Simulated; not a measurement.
**Ba2Tl5V3O12: the effect of target pressure**

Ba2Tl5V3O12:

```
Ba V Tl O
1.0
     4.23698    2.44622    6.12840
    -4.23698    2.44622    6.12840
     0.00000   -4.89244    6.12840
Ba V Tl O
2 3 5 12
Direct
  0.50000 0.50000 0.50000
  0.00000 0.00000 0.00000
  0.50000 0.50000 0.00000
  0.00000 0.50000 0.50000
  0.50000 0.00000 0.50000
  0.00000 0.00000 0.50000
  0.50000 0.00000 0.00000
  0.00000 0.50000 0.00000
  0.74045 0.74045 0.74045
  0.25955 0.25955 0.25955
  0.71652 0.08089 0.41242
  0.41242 0.71652 0.08089
  0.08089 0.41242 0.71652
  0.58757 0.91911 0.28348
  0.91911 0.28348 0.58757
  0.28348 0.58757 0.91911
  0.28348 0.91911 0.58757
  0.58757 0.28348 0.91911
  0.91911 0.58757 0.28348
  0.41242 0.08089 0.71652
  0.08089 0.71652 0.41242
  0.71652 0.41242 0.08089
```

The cell was built by a generator and needn't be a form met in nature.

Alike in all runs:

```yaml
Program: an electronic-structure code
Task: relaxation of cell and atoms
Functional: PBE
Potentials_or_basis: built-in PAW
Cutoff: "420 eV (not typed: the program's choice for these potentials)"
k_mesh: 3 × 3 × 3
Occupations: fermi-dirac, width 0.05 eV
Spin: collinear spin, ferromagnetic start
Starting_moments: "[0.0, 0.0, 2.0, 2.0, 2.0, 0.0, 0.0, 0.0, 0.0, 0.0, 0.0, 0.0, 0.0, 0.0, 0.0, 0.0, 0.0, 0.0, 0.0, 0.0, 0.0, 0.0] μB"
```

Each run relaxes the cell or the atoms first.

```csv
target pressure,relaxed volume (Å³/atom),moment (μB)
10 GPa,15.15,0.87
20 GPa,14.02,0.72
2 GPa,?,?
5 GPa,16.00,1.03
```

Q: What does the run with target pressure 2 GPa give?

A: Relaxed volume 16.70 Å³/atom; moment 1.14 μB.

Worked out: A straight line through the other rows of the relaxed volume, of slope -0.129 Å³/atom per GPa, extrapolates to 16.31 Å³/atom, against the run's 16.70. A straight line through the other rows of the moment, of slope -0.0199 μB per GPa, extrapolates to 1.07 μB, against the run's 1.14.

Caveats: the plane-wave basis is chosen anew once the cell has moved, so the energies of steps on either side of that aren't comparable; the volume moved by over 15 % (some runs).

Timing: 4 timed runs behind this (PBE cell relaxation; inputs of 22 atoms) needed 24 s to 2.7 min of wall time each, on 8 threads of AMD EPYC 7R43 (Zen 3) or AMD EPYC 9R45 (Zen 5). Launch command: `dft run input.yaml --threads 8 --pin off --max-ram 20480MiB --backend cpu --events-out ev --progress --plain --runs-dir out`. The hosts were shared with other jobs. The program was a development build.
